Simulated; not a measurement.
# Mo4Ru: the cost of one run

Computed with an electronic-structure code (DFT PBE, scalar-relativistic, plane waves, PAW, unless a step's input says otherwise).

## 1. The system as given

The structure is orthorhombic, space group Cmmm (No. 65). The conventional cell has a = 5.152 Å, b = 7.185 Å, c = 4.634 Å, α = 90.00°, β = 90.00°, γ = 90.00°. Mo (site symmetry m2m) has 1 Ru at 2.05 Å as nearest neighbours. Around Mo (site symmetry mmm) lie 2 Ru at 2.32 Å and 2 Mo at 2.58 Å. Mo (site symmetry mmm) has 6 Mo at 2.58 to 2.79 Å as nearest neighbours. Around Ru (site symmetry mmm) lie 4 Mo at 2.05 to 2.32 Å.

Coordinates:

```xyz
5
Lattice="2.5761 -3.5923 0.0000 2.5761 3.5923 0.0000 0.0000 0.0000 4.6335" Properties=species:S:1:pos:R:3 pbc="T T T"
Mo    2.5761    1.5470    2.3168
Mo    2.5761   -1.5470    2.3168
Mo    0.0000    0.0000    0.0000
Mo    2.5761    0.0000    0.0000
Ru    0.0000    0.0000    2.3168
```

Recipe of the guess: random cell by space group and Wyckoff sites (Cmmm, No. 65). Lengths come from tabulated atomic sizes and are only a guess.

## 2. A first look at the guess

The input, input.yaml:

```yaml
crystal:
  lattice:
    - [2.57613969, -3.59233834, 0.0]
    - [2.57613969, 3.59233834, 0.0]
    - [0.0, 0.0, 4.6335175]
  atoms:
    - { symbol: Mo, position: [0.28467459, 0.71532541, 0.5] }
    - { symbol: Mo, position: [0.71532541, 0.28467459, 0.5] }
    - { symbol: Mo, position: [0.0, 0.0, 0.0] }
    - { symbol: Mo, position: [0.5, 0.5, 0.0] }
    - { symbol: Ru, position: [0.0, 0.0, 0.5] }
basis:
  ecutwfc: 420
kpoints:
  mp_grid: { grid: [4, 4, 4] }
hamiltonian:
  xc: pbe
scf:
  occupations: { method: gaussian, width: 0.1 }
  lower_state_search: "off"
output:
  forces: true
  stress: true
  eigenvalues: true
```

Launch:

```sh
$ dft run input.yaml --threads 1 --pin off --max-ram 2560MiB --backend cpu --events-out ev --progress --plain --runs-dir out
```

Q: Estimate wall time and peak memory on 1 thread of Intel Xeon 6975P-C (Granite Rapids), shared host.

About 1.9 s, with a peak of 0.39 GiB.
